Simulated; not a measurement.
Debugging vertical energies of changing the electron count of BGeH6OP, SMILES PB[O][GeH3] (the DFT code, driven from Python).

Input file `bgeh6op.xyz`:
```text
10

P     2.15070   -0.02180   -0.70070
B     0.44620   -0.91130   -0.52000
O    -0.75130   -0.33560   -1.12960
Ge   -1.54870    0.59360    0.17880
H     1.85090    0.97420    0.31290
H     2.82870   -0.92330    0.21480
H     0.39470   -1.98110   -0.02030
H    -2.89210    1.16110   -0.34580
H    -0.64480    1.77450    0.61820
H    -1.83430   -0.33020    1.39180
```

The script, `run_ip.py`:
```python
# -*- coding: utf-8 -*-
"""Vertical ionisation energy of BGeH6OP."""

import dft as az


def energy_of(molecule, charge=0, unpaired=0):
    calc = (
        molecule.calculation()
        .basis(gaussian="cc-pVDZ")
        .functional("b3lyp")
    )
    if charge:
        calc = calc.charge(charge)
    if unpaired:
        calc = calc.spin("collinear", total=unpaired)
    report = calc.run(threads=1, pin="off").report()
    if report["published_state_doubts"]:
        print("  doubts:", report["published_state_doubts"])
    return report["free_energy_ev"]


def main():
    geometry = az.Crystal.molecule_from_extxyz("bgeh6op.xyz")

    # delta-SCF style differences, no relaxation
    parent = energy_of(geometry, 0, 0)
    cation = energy_of(geometry, 1, 1)
    print(f"E(N)   = {parent:.5f} eV")
    print(f"E(N-1) = {cation:.5f} eV  (1 unpaired)")
    print(f"vertical ionisation energy {cation - parent:.3f} eV")


if __name__ == "__main__":
    main()
```

```console
$ python run_ip.py
Traceback (most recent call last):
  File "run_ip.py", line 35, in <module>
    main()
    ~~~~^^
  File "run_ip.py", line 27, in main
    parent = energy_of(geometry, 0, 0)
  File "run_ip.py", line 17, in energy_of
    report = calc.run(threads=1, pin="off").report()
TypeError: 'dict' object is not callable
```

Find the fault and give the corrected script.

The fault: report is a dict, not a method. The change:

```diff
--- before
+++ after
@@ -16,3 +16,3 @@
         calc = calc.spin("collinear", total=unpaired)
-    report = calc.run(threads=1, pin="off").report()
+    report = calc.run(threads=1, pin="off").report
     if report["published_state_doubts"]:
```

The mended script runs so:

```console
$ python run_ip.py
E(N)   = -68629.65301 eV
E(N-1) = -68620.39323 eV  (1 unpaired)
vertical ionisation energy 9.260 eV
```

Reading the output:
- Total energies depend on the basis set; only differences at equal settings carry meaning.
- The geometry is a force-field or estimated start, not a minimum of this method, and the basis set is short of its limit. All parts are taken at fixed geometry, without zero-point energy. At an unrelaxed start these energies can be a whole eV from those at the minimum, and a small affinity can change sign.
- b3lyp holds the VWN-RPA fit, as in Gaussian; the form of ORCA and Turbomole is b3lyp5.
- Timing: 16 s on 1 thread of Arm Neoverse V1, with other jobs on the host, peak memory 0.38 GiB.
